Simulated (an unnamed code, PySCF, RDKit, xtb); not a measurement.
# Isomers of InSiNH8O3, a sample narrowed down, part 3 of 3

Which of a sample of isomers of InSiNH8O3 is the most stable in the gas at 298.15 K, and what are its properties? The sample is small against all isomers, and the most stable one of this formula need not be in it. One structure proposed beforehand is put among the starts (marked given), to see whether the search confirms or beats it.

xtb, the unnamed code and PySCF; isolated molecules.

## (12) c598a at CCSD(T)/def2-SVP

Contents of input.yaml:

```yaml
basis:
  gaussian:
    orbitals: def2-SVP
crystal:
  periodic: [false, false, false]
  atoms:
    - {symbol: In, position_ang: [-0.422760, -0.953917, 0.876449]}
    - {symbol: "N", position_ang: [-0.162112, 0.067803, -1.170743]}
    - {symbol: O, position_ang: [-2.411005, -0.717615, 1.036396]}
    - {symbol: O, position_ang: [0.377548, -2.773126, 0.583296]}
    - {symbol: O, position_ang: [0.766995, 0.525806, 1.601000]}
    - {symbol: Si, position_ang: [0.827777, 1.576292, -0.994280]}
    - {symbol: H, position_ang: [-2.855872, -1.553287, 1.215010]}
    - {symbol: H, position_ang: [1.210297, -2.862678, 1.060177]}
    - {symbol: H, position_ang: [0.320344, 1.080318, 2.250395]}
    - {symbol: H, position_ang: [-1.110086, 0.260826, -1.502077]}
    - {symbol: H, position_ang: [0.249947, -0.598446, -1.826839]}
    - {symbol: H, position_ang: [0.089711, 2.542861, -0.147473]}
    - {symbol: H, position_ang: [0.905144, 2.162628, -2.374166]}
    - {symbol: H, position_ang: [2.201071, 1.213235, -0.578449]}
correlation:
  method: ccsd_t
  frozen_orbitals: {Si: 5, H: 0, In: 4, "N": 1, O: 1}
```

On the command line:

```sh
$ dft run input.yaml --threads 2 --pin off --max-ram 6090MiB --events-out events.jsonl --progress --plain --runs-dir runs
```

Log, cut to the lines that bear on the results:

```text
Warning: RAYON_NUM_THREADS=2 ignored (pool sized by the plan → 2); use --threads N
Functional definition: HF
  name "HF"
[...]
1448 factors; integrals over basis functions are off by at most 1.2e-3 eV
[...]
mean field -20723.94611410 eV, -761.5909724980 hartree, gradient 2.0e-6 eV, S^2 0.000000; 0 other end points of the search recorded, 0 dependent functions left out
13 core orbitals not correlated: weight in the atoms' cores, before any rotation towards them, 1.000 or more for the frozen orbitals, at most 0.000 for the correlated occupied ones
reference -20723.94611410 eV, -761.5909724980 hartree; 24, 24 occupied and 103, 103 virtual orbitals, 1448 factors
second order -25.96750082 eV of doubles, -0.00000000 eV of singles
cycle   1  -26.32718937 eV  change   -3.6e-1 eV  update   1.3e-1
[...]
cycle   9  -27.21593478 eV  change   -1.2e-5 eV  update   3.8e-5
perturbative correction -0.65230331 eV, -0.0239717043 hartree
Total energy: -20751.81435219 eV, -762.6151113580 hartree
```

It took 84 s on 2 threads of Arm Neoverse V1, shared host; peak memory 1.2 GiB.

## (13) Putting it together

Energies in kcal/mol from c912a; G adds the thermal terms to the CCSD(T)/def2-SVP + MP2/def2-TZVPP - MP2/def2-SVP energy.

```tsv
label	SMILES	spin	PBE0-D4/def2-SVP	HF/def2-SVP	MP2/def2-SVP	CCSD(T)/def2-SVP + MP2/def2-TZVPP - MP2/def2-SVP	G	share at equilibrium	T1
c912a	[NH3][InH2][O][SiH]([OH])[OH] ‡	singlet	0.0	0.0	0.0	0.0	0.0	99.2 %	0.012
c912b	[NH3][InH2][O][SiH]([OH])[OH] ‡	singlet	4.1	3.7	3.3	3.2	2.9	0.8 %	0.012
c549b	[OH][InH2][NH2][SiH]([OH])[OH] ‡	singlet	15.7	22.5	18.1	18.6	18.0	< 0.1 %	0.012
c549a	[OH][InH2][NH2][SiH]([OH])[OH] ‡	singlet	16.3	23.2	18.9	18.6	18.1	< 0.1 %	0.012
c598a	[OH][In]([OH])([OH])[NH2][SiH3] ‡	singlet	65.4	69.7	60.9	65.7	63.5	< 0.1 %	0.014
```

‡ marks the bonded skeleton alone, with all bonds drawn single: no Lewis structure was assigned that passes a check against the bond lengths.

Lowest found: c912a, `[NH3][InH2][O][SiH]([OH])[OH]` ‡, a singlet. Bond lengths: In1–N2 2.335 Å, In1–O3 2.073 Å, O3–Si6 1.603 Å, O4–Si6 1.668 Å, O5–Si6 1.695 Å, N2–H7 1.019 Å, N2–H8 1.019 Å, N2–H9 1.038 Å, In1–H10 1.725 Å, In1–H11 1.728 Å, Si6–H12 1.488 Å, O4–H13 0.961 Å, O5–H14 0.963 Å. Some angles: N2–In1–O3 90.4°, In1–O3–Si6 135.1°, O3–Si6–O4 116.3°, O3–Si6–O5 109.0°, O4–Si6–O5 101.1°, In1–N2–H7 113.7°, In1–N2–H8 115.1°, In1–N2–H9 103.6°, N2–In1–H10 103.1°, N2–In1–H11 102.0°.

```xyz
14

In    1.3840   -0.5881    0.1998
N     3.5448   -0.9616   -0.6025
O     0.6160   -0.8396   -1.7087
O     0.9148    1.1760   -3.5976
O     2.7695   -0.6152   -3.2968
Si    1.0882   -0.4303   -3.1844
H     3.8920   -1.9022   -0.4200
H     4.2479   -0.3026   -0.2718
H     3.4471   -0.8496   -1.6298
H     1.0653   -2.0029    1.1337
H     1.4501    1.0802    0.6461
H     0.4244   -1.2819   -4.2087
H     0.0193    1.5245   -3.5731
H     3.1722   -0.0384   -3.9550
```

‡ marks the bonded skeleton alone, with all bonds drawn single: no Lewis structure was assigned that passes a check against the bond lengths.

## (14) Density, orbitals and dipole (PBE0/def2-SVPD)

Contents of input.yaml:

```yaml
crystal:
  periodic: [false, false, false]
  atoms:
    - {symbol: In, position_ang: [1.384019, -0.588130, 0.199778]}
    - {symbol: "N", position_ang: [3.544789, -0.961633, -0.602538]}
    - {symbol: O, position_ang: [0.615985, -0.839643, -1.708717]}
    - {symbol: O, position_ang: [0.914785, 1.176021, -3.597640]}
    - {symbol: O, position_ang: [2.769458, -0.615162, -3.296760]}
    - {symbol: Si, position_ang: [1.088152, -0.430333, -3.184368]}
    - {symbol: H, position_ang: [3.891969, -1.902198, -0.419954]}
    - {symbol: H, position_ang: [4.247945, -0.302553, -0.271767]}
    - {symbol: H, position_ang: [3.447145, -0.849649, -1.629803]}
    - {symbol: H, position_ang: [1.065305, -2.002857, 1.133725]}
    - {symbol: H, position_ang: [1.450131, 1.080233, 0.646091]}
    - {symbol: H, position_ang: [0.424443, -1.281885, -4.208711]}
    - {symbol: H, position_ang: [0.019296, 1.524478, -3.573138]}
    - {symbol: H, position_ang: [3.172160, -0.038445, -3.954953]}
basis:
  gaussian:
    orbitals: def2-SVPD
hamiltonian:
  xc: pbe0
output: {forces: true, orbitals: {seedname: orbitals}}
```

On the command line:

```sh
$ dft run input.yaml --threads 2 --pin off --max-ram 6090MiB --events-out events.jsonl --progress --plain --runs-dir runs
```

Log, cut to the lines that bear on the results:

```text
Warning: RAYON_NUM_THREADS=2 ignored (pool sized by the plan → 2); use --threads N
[... 2 set-up lines as earlier in the session ...]
[...]
2145 factors; integrals over basis functions are off by at most 1.1e-3 eV
[...]
mean field -20798.36039447 eV, -764.3256468616 hartree, gradient 4.6e-5 eV, S^2 0.000000; 0 other end points of the search recorded, 0 dependent functions left out
[...]
Atom 9 at     1.065305    -2.002857     1.133725 Å, force    -0.003006     0.023651    -0.022741 eV/Å
Atom 10 at     1.450131     1.080233     0.646091 Å, force    -0.004550    -0.031333    -0.017838 eV/Å
Atom 11 at     0.424443    -1.281885    -4.208711 Å, force     0.026567     0.033619     0.009720 eV/Å
Atom 12 at     0.019296     1.524478    -3.573138 Å, force     0.113171     0.040718    -0.029229 eV/Å
Atom 13 at     3.172160    -0.038445    -3.954953 Å, force     0.000513    -0.096335     0.048582 eV/Å
Dipole moment:     0.728056     0.061315     0.043052 e Å
```

Wall time 15 s (2 threads of Arm Neoverse V1, shared host); peak memory 0.78 GiB.

## (15) Electronic excitations (TD-PBE0/def2-SVPD)

An in-house driver calls PySCF's response routines at TD-PBE0/def2-SVPD; it has no typed input.

Log:

```text
coarse grid: 54936 points
cycle   1  E = -763.0185057503  dE = -2.023e+01  |g| = 2.339e+00  |ddm| = 1.716e+01
cycle   2  E = -756.8881104164  dE =  6.130e+00  |g| = 5.855e+00  |ddm| = 6.178e+01
cycle   3  E = -764.2288948875  dE = -7.341e+00  |g| = 6.849e-01  |ddm| = 6.141e+01
cycle   4  E = -764.2006989740  dE =  2.820e-02  |g| = 8.019e-01  |ddm| = 1.507e+00
cycle   5  E = -764.3244717062  dE = -1.238e-01  |g| = 7.518e-02  |ddm| = 7.300e-01
cycle   6  E = -764.3254623235  dE = -9.906e-04  |g| = 3.324e-02  |ddm| = 1.691e-01
cycle   7  E = -764.3256691248  dE = -2.068e-04  |g| = 5.743e-03  |ddm| = 4.643e-02
cycle   8  E = -764.3256763669  dE = -7.242e-06  |g| = 1.283e-03  |ddm| = 1.289e-02
final grid: 113568 points
cycle   9  E = -764.3256862792  dE = -1.587e-07  |g| = 1.322e-03  |ddm| = 1.054e-02
cycle  10  E = -764.3256860920  dE =  1.872e-07  |g| = 1.665e-03  |ddm| = 4.471e-03
cycle  11  E = -764.3256866594  dE = -5.674e-07  |g| = 2.222e-04  |ddm| = 1.994e-03
cycle  12  E = -764.3256866700  dE = -1.051e-08  |g| = 2.729e-05  |ddm| = 3.818e-04
cycle  13  E = -764.3256866701  dE = -1.439e-10  |g| = 8.354e-06  |ddm| = 3.864e-05
converged SCF energy = -764.3256866701

Static polarisability (au): isotropic 85.186, principal 80.167 81.590 93.801

Singlet excitations
state   eV       nm        f      main configurations
  1   6.1764    200.7   0.00966   H->L 0.92
  2   6.6194    187.3   0.00414   H->L+1 0.84
  3   7.0513    175.8   0.01475   H-1->L 0.82
  4   7.1055    174.5   0.08693   H->L+2 0.74, H->L+3 0.14
  5   7.1657    173.0   0.01959   H-2->L 0.88
  6   7.3941    167.7   0.06583   H-2->L+1 0.72
  7   7.4532    166.4   0.03934   H-3->L 0.72, H-1->L+1 0.09
  8   7.4703    166.0   0.09682   H->L+3 0.57, H-1->L+1 0.10, H->L+2 0.10

Triplet excitations (Tamm-Dancoff, eV): 5.8640 6.0772 6.3998
```

The roots found:

```tsv
excited state	energy (eV)	strength
1	6.176	0.0097
2	6.619	0.0041
3	7.051	0.0147
4	7.106	0.0869
5	7.166	0.0196
6	7.394	0.0658
7	7.453	0.0393
8	7.470	0.0968
```

## (16) The cation at the same geometry (PBE0/def2-SVPD)

Contents of input.yaml:

```yaml
crystal:
  periodic: [false, false, false]
  atoms:
    - symbol: In
      position_ang: [1.384019, -0.588130, 0.199778]
    - symbol: N
      position_ang: [3.544789, -0.961633, -0.602538]
    - symbol: O
      position_ang: [0.615985, -0.839643, -1.708717]
    - symbol: O
      position_ang: [0.914785, 1.176021, -3.597640]
    - symbol: O
      position_ang: [2.769458, -0.615162, -3.296760]
    - symbol: Si
      position_ang: [1.088152, -0.430333, -3.184368]
    - symbol: H
      position_ang: [3.891969, -1.902198, -0.419954]
    - symbol: H
      position_ang: [4.247945, -0.302553, -0.271767]
    - symbol: H
      position_ang: [3.447145, -0.849649, -1.629803]
    - symbol: H
      position_ang: [1.065305, -2.002857, 1.133725]
    - symbol: H
      position_ang: [1.450131, 1.080233, 0.646091]
    - symbol: H
      position_ang: [0.424443, -1.281885, -4.208711]
    - symbol: H
      position_ang: [0.019296, 1.524478, -3.573138]
    - symbol: H
      position_ang: [3.172160, -0.038445, -3.954953]
basis:
  gaussian:
    orbitals: def2-SVPD
total_charge: 1
magnetization:
  spin_polarized: true
  initial_magnetization: 1
hamiltonian:
  xc: pbe0
```

On the command line:

```sh
$ dft run input.yaml --threads 2 --pin off --max-ram 6090MiB --events-out events.jsonl --progress --plain --runs-dir runs
```

Log, cut to the lines that bear on the results:

```text
Warning: RAYON_NUM_THREADS=2 ignored (pool sized by the plan → 2); use --threads N
[... 2 set-up lines as earlier in the session ...]
[...]
1902 factors; their error is unknown
[...]
mean field -20788.94223530 eV, -763.9795358962 hartree, gradient 3.5e-5 eV, S^2 0.765736; 6 other end points of the search recorded, 0 dependent functions left out
reference -20788.94228445 eV, -763.9795377022 hartree; 37, 36 occupied and 172, 173 virtual orbitals, 1902 factors
Total energy: -20788.94228445 eV, -763.9795377022 hartree
```

Run time: 40 s. Hardware: 2 threads of Arm Neoverse V1, shared host; peak memory 0.97 GiB.

Difference from the parent: 9.42 eV.

## (17) The anion at the same geometry (PBE0/def2-SVPD)

Contents of input.yaml:

```yaml
basis:
  gaussian: {orbitals: def2-SVPD}
crystal:
  periodic: [false, false, false]
  atoms:
    - {symbol: In, position_ang: [1.384019, -0.588130, 0.199778]}
    - {symbol: N, position_ang: [3.544789, -0.961633, -0.602538]}
    - {symbol: O, position_ang: [0.615985, -0.839643, -1.708717]}
    - {symbol: O, position_ang: [0.914785, 1.176021, -3.597640]}
    - {symbol: O, position_ang: [2.769458, -0.615162, -3.296760]}
    - {symbol: Si, position_ang: [1.088152, -0.430333, -3.184368]}
    - {symbol: H, position_ang: [3.891969, -1.902198, -0.419954]}
    - {symbol: H, position_ang: [4.247945, -0.302553, -0.271767]}
    - {symbol: H, position_ang: [3.447145, -0.849649, -1.629803]}
    - {symbol: H, position_ang: [1.065305, -2.002857, 1.133725]}
    - {symbol: H, position_ang: [1.450131, 1.080233, 0.646091]}
    - {symbol: H, position_ang: [0.424443, -1.281885, -4.208711]}
    - {symbol: H, position_ang: [0.019296, 1.524478, -3.573138]}
    - {symbol: H, position_ang: [3.172160, -0.038445, -3.954953]}
total_charge: -1
magnetization: {spin_polarized: true, initial_magnetization: 1}
hamiltonian: {xc: {name: PBE0}}
scf: {lower_state_search: off}
```

On the command line:

```sh
$ dft run input.yaml --threads 2 --pin off --max-ram 6090MiB --events-out events.jsonl --progress --plain --runs-dir runs
```

Log, cut to the lines that bear on the results:

```text
Warning: RAYON_NUM_THREADS=2 ignored (pool sized by the plan → 2); use --threads N
[... 2 set-up lines as earlier in the session ...]
[...]
1902 factors; their error is unknown
[...]
mean field -20797.56871273 eV, -764.2965530944 hartree, gradient 5.6e-6 eV, S^2 0.750387; 0 other end points of the search recorded, 0 dependent functions left out
reference -20797.56876274 eV, -764.2965549322 hartree; 38, 37 occupied and 171, 172 virtual orbitals, 1902 factors
Total energy: -20797.56876274 eV, -764.2965549322 hartree
Checks for a lower state left out: stability, starts, cluster_reference, orbital_swaps, neighbouring_geometries, increment
```

Run time: 17 s. Hardware: 2 threads of Arm Neoverse V1, shared host; peak memory 0.85 GiB.

Parent less the species with the added electron: -0.79 eV. In this basis the extra electron isn't bound at this geometry, so the number hangs on the basis; a diffuse state bound by the dipole can't be described by it.

## (18) The triplet at the same geometry (PBE0/def2-SVPD)

input.yaml: that of step 17 with these lines changed.

```diff
@@ -1,3 +1 @@
-basis:
-  gaussian: {orbitals: def2-SVPD}
 crystal:
@@ -19,5 +17,9 @@
     - {symbol: H, position_ang: [3.172160, -0.038445, -3.954953]}
-total_charge: -1
-magnetization: {spin_polarized: true, initial_magnetization: 1}
-hamiltonian: {xc: {name: PBE0}}
-scf: {lower_state_search: off}
+basis:
+  gaussian:
+    orbitals: def2-SVPD
+hamiltonian:
+  xc: {name: PBE0}
+magnetization:
+  spin_polarized: true
+  initial_magnetization: 2
```

On the command line:

```sh
$ dft run input.yaml --threads 2 --pin off --max-ram 6090MiB --events-out events.jsonl --progress --plain --runs-dir runs
```

Log, cut to the lines that bear on the results:

```text
Warning: RAYON_NUM_THREADS=2 ignored (pool sized by the plan → 2); use --threads N
[... 2 set-up lines as earlier in the session ...]
[...]
1902 factors; their error is unknown
[...]
mean field -20792.44472307 eV, -764.1082499477 hartree, gradient 6.7e-6 eV, S^2 2.018811; 8 other end points of the search recorded, 0 dependent functions left out
reference -20792.44478429 eV, -764.1082521973 hartree; 38, 36 occupied and 171, 173 virtual orbitals, 1902 factors
Total energy: -20792.44478429 eV, -764.1082521973 hartree
```

Wall time 87 s (2 threads of Arm Neoverse V1, shared host); peak memory 1.5 GiB.

It lies 5.92 eV above the singlet.

## (19) Summary of results

What follows sums up all 3 parts.

| quantity | value |
| --- | --- |
| lowest structure found | [NH3][InH2][O][SiH]([OH])[OH] ‡, singlet |
| next finalist | [NH3][InH2][O][SiH]([OH])[OH] ‡, singlet, 2.9 kcal/mol higher in G |
| share at equilibrium, among the finalists | 99.2 % |
| funnel | 70 starts, 58 minima at GFN2-xTB from these starts (63 with those found later), 12 screening runs, 2 rescued, 5 relaxed, 5 ranked |
| dipole moment (PBE0/def2-SVPD) | 3.52 D |
| HOMO energy (PBE0/def2-SVPD) | -7.56 eV |
| LUMO energy (PBE0/def2-SVPD) | -0.31 eV |
| HOMO–LUMO gap (PBE0/def2-SVPD) | 7.25 eV |
| lowest excitation (TD-PBE0/def2-SVPD) | 6.18 eV (f = 0.010) |
| strongest of the states computed, same level | 7.47 eV (f = 0.097) |
| lowest triplet excitation, same level, Tamm-Dancoff | 5.86 eV |
| vertical ionisation energy | 9.42 eV |
| vertical electron affinity | -0.79 eV (unbound: the value depends on the basis) |
| vertical triplet less singlet | +5.92 eV |

What this shows: `[NH3][InH2][O][SiH]([OH])[OH]` ‡ comes out lowest. The next finalist is drawn with the same bonds. PBE0-D4/def2-SVP, HF/def2-SVP and MP2/def2-SVP already put its bonding pattern lowest among the structures in one piece. Spin-orbit coupling, which matters for elements this heavy, is left out. The search beats the structure proposed beforehand. Lowest found is not proven lowest: the search is finite, and each finalist counts with one conformer. The lowest isomer need not be the one that is made and kept in a bottle, which depends on barriers.

‡ marks the bonded skeleton alone, with all bonds drawn single: no Lewis structure was assigned that passes a check against the bond lengths.
